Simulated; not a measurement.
# C2H9Cl3NSi2: the cost of one run

Program: an electronic-structure code, Gaussian basis. Level of theory: PBE0-D4/def2-SVP, unrestricted. These are calculated values, not measurements.

23 further runs of the same task are left out: 1 that didn't finish, 22 set aside as unsound or not needed.

**1. The starting structure**

The first end: 17 atoms, charge 0, spin multiplicity 2.

Atoms are counted from 1 here; the program's logs count them from 0.

Bond lengths: H1–C2 1.093 Å, C2–N3 1.469 Å, C2–H10 1.096 Å, C2–H11 1.090 Å, N3–C4 1.468 Å, N3–Si5 1.790 Å, C4–H12 1.090 Å, C4–H13 1.095 Å, C4–H14 1.094 Å, Si5–H15 1.490 Å, Si5–H16 1.476 Å, Si5–H17 1.477 Å, Si6–Cl7 2.077 Å, Si6–Cl8 2.083 Å, Si6–Cl9 2.107 Å. Angles: H1–C2–N3 109.3°, H1–C2–H10 108.5°, H1–C2–H11 108.5°, N3–C2–H10 111.3°, N3–C2–H11 110.0°, H10–C2–H11 109.2°, C2–N3–C4 110.0°, C2–N3–Si5 112.0°, C4–N3–Si5 111.7°, N3–C4–H12 110.3°, N3–C4–H13 111.0°, N3–C4–H14 109.4°, H12–C4–H13 109.2°, H12–C4–H14 108.1°, H13–C4–H14 108.8°, N3–Si5–H15 106.5°, N3–Si5–H16 109.1°, N3–Si5–H17 108.5° and more.

As a file:

```
H    -2.1759   -0.2832    0.0662
C    -1.3278   -0.8472   -0.3316
N    -0.1148   -0.0237   -0.2475
C    -0.3090    1.2331   -0.9806
Si    1.3356   -0.9047   -0.8186
Si   -0.0630    0.5861    1.9571
Cl    1.5653    1.8469    1.6864
Cl    0.7169   -1.2772    2.4670
Cl   -0.8687    1.2474    3.7884
H    -1.5492   -1.1246   -1.3686
H    -1.2048   -1.7526    0.2628
H     0.6111    1.8173   -0.9783
H    -0.6124    1.0416   -2.0151
H    -1.0877    1.8237   -0.4881
H     1.3059   -0.8497   -2.3072
H     2.5440   -0.2230   -0.3151
H     1.2345   -2.3101   -0.3774
```

The second end:

```
H    -0.7576   -0.0929    1.6592
C    -1.3943   -1.0221   -0.7580
N    -0.2819   -0.2964   -1.1127
C    -0.4964    1.0873   -1.4763
Si    1.2934   -1.0197   -0.9959
Si    0.1219    0.5897    2.6199
Cl    1.4240    1.8042    1.6285
Cl    1.1741   -0.7721    3.6991
Cl   -0.9933    1.7269    3.8845
H    -2.3728   -0.6064   -0.9562
H    -1.2854   -2.0815   -0.5687
H     0.4480    1.5598   -1.7443
H    -1.1744    1.1587   -2.3341
H    -0.9357    1.6527   -0.6463
H     2.2704   -0.0284   -1.5056
H     1.6253   -1.3899    0.4086
H     1.3347   -2.2699   -1.8019
```

**2. The band at PBE0-D4/def2-SVP**

File neb/in.yaml:

```yaml
crystal:
  periodic: [false, false, false]
  atoms:
    - {symbol: H, position_ang: [-2.175921, -0.283215, 0.066189]}
    - {symbol: C, position_ang: [-1.327825, -0.847246, -0.331644]}
    - {symbol: N, position_ang: [-0.114775, -0.023658, -0.247464]}
    - {symbol: C, position_ang: [-0.308993, 1.233070, -0.980584]}
    - {symbol: Si, position_ang: [1.335559, -0.904670, -0.818573]}
    - {symbol: Si, position_ang: [-0.063000, 0.586087, 1.957125]}
    - {symbol: Cl, position_ang: [1.565326, 1.846922, 1.686434]}
    - {symbol: Cl, position_ang: [0.716904, -1.277194, 2.467001]}
    - {symbol: Cl, position_ang: [-0.868725, 1.247402, 3.788387]}
    - {symbol: H, position_ang: [-1.549242, -1.124610, -1.368573]}
    - {symbol: H, position_ang: [-1.204849, -1.752584, 0.262782]}
    - {symbol: H, position_ang: [0.611077, 1.817327, -0.978273]}
    - {symbol: H, position_ang: [-0.612380, 1.041644, -2.015105]}
    - {symbol: H, position_ang: [-1.087741, 1.823652, -0.488069]}
    - {symbol: H, position_ang: [1.305936, -0.849739, -2.307183]}
    - {symbol: H, position_ang: [2.543968, -0.223049, -0.315074]}
    - {symbol: H, position_ang: [1.234479, -2.310136, -0.377375]}
basis:
  gaussian: {orbitals: def2-SVP}
magnetization: {spin_polarized: true, initial_magnetization: 1}
hamiltonian: {xc: pbe0, dispersion: d4}
neb:
  images: 5
  climbing: true
  max_iterations: 40
  initial_path: idpp
  final_atoms:
    - {symbol: H, position_ang: [-0.757647, -0.092862, 1.659182]}
    - {symbol: C, position_ang: [-1.394298, -1.022134, -0.757983]}
    - {symbol: N, position_ang: [-0.281905, -0.296404, -1.112728]}
    - {symbol: C, position_ang: [-0.496441, 1.087289, -1.476257]}
    - {symbol: Si, position_ang: [1.293362, -1.019691, -0.995863]}
    - {symbol: Si, position_ang: [0.121880, 0.589664, 2.619947]}
    - {symbol: Cl, position_ang: [1.423973, 1.804244, 1.628472]}
    - {symbol: Cl, position_ang: [1.174104, -0.772052, 3.699136]}
    - {symbol: Cl, position_ang: [-0.993313, 1.726852, 3.884528]}
    - {symbol: H, position_ang: [-2.372822, -0.606425, -0.956208]}
    - {symbol: H, position_ang: [-1.285413, -2.081544, -0.568705]}
    - {symbol: H, position_ang: [0.448040, 1.559828, -1.744256]}
    - {symbol: H, position_ang: [-1.174422, 1.158706, -2.334052]}
    - {symbol: H, position_ang: [-0.935661, 1.652708, -0.646255]}
    - {symbol: H, position_ang: [2.270398, -0.028404, -1.505602]}
    - {symbol: H, position_ang: [1.625308, -1.389863, 0.408573]}
    - {symbol: H, position_ang: [1.334659, -2.269912, -1.801932]}
```

Command:

```bash
> dft run in.yaml --threads 11 --pin off --events-out ev --progress --plain --max-ram 174080MiB --backend cuda --devices 0, --max-vram 75GiB
```

**Question.** How long does this run take on 1 × NVIDIA H100 with 11 threads of AMD EPYC 7R13, shared host?

About 2.2 min.
